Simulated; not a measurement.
# Spin polarisation of the 6d shell in Db

The task here is to estimate one member of a computed series from the others.

Method: scalar-relativistic Kohn-Sham, SCAN, spin-polarised, spherical densities, finite nucleus. Code: a radial shooting solver on a logarithmic mesh, Libxc functionals.

1 further run of the same task is left out (it didn't finish).

### The atom as given

```
element            : dubnium (Z = 105)
charge             : 0
electrons          : 105
configuration      : [Rn] 5f14 6d(up 1.5, down 1.5) 7s2
nuclear rms radius : 5.9599 fm
```

A shell typed twice in an input gives spin up, then spin down.

Set-up of the first run:

Input:

```text
Z 105
configuration [Rn] 5f14 6d1.5 6d1.5 7s2
relativity scalar-relativistic
functional scan,scan
spin polarised
nucleus finite rms 5.9599 fm
c 137.035999084
```

Steps of the session up to this table: No moment.

One table of the session follows, with a row left open; its other results are not shown here.

It belongs to the step «No moment». Sizes of the orbitals, from the radial functions (bohr):

| level | <r> | outermost maximum (interpolated) | 90 % within | nodes |
| --- | --- | --- | --- | --- |
| 5s | 0.5164 | 0.496 | 0.726 | 4 |
| 5p | 0.5889 | 0.561 | 0.834 | 3 |
| 5d | ? | ? | ? | ? |
| 6s | 1.119 | 1.03 | 1.59 | 5 |
| 6p | 1.431 | 1.25 | 2.07 | 4 |
| 5f | 0.8987 | 0.720 | 1.40 | 1 |
| 7s | 3.085 | 2.62 | 4.55 | 6 |
| 6d | 2.496 | 1.80 | 4.00 | 3 |

**Question.** Estimate the row for 5d.

As computed: <r>: 0.6729; outermost maximum (interpolated): 0.620; 90 % within: 0.973; nodes: 2. In the column «<r>» it lies between 5p (0.5889) and 5f (0.8987).

Time and hardware: 4 timed runs behind this needed 0.36 to 1.4 s of wall time each, on one thread (processor not recorded).
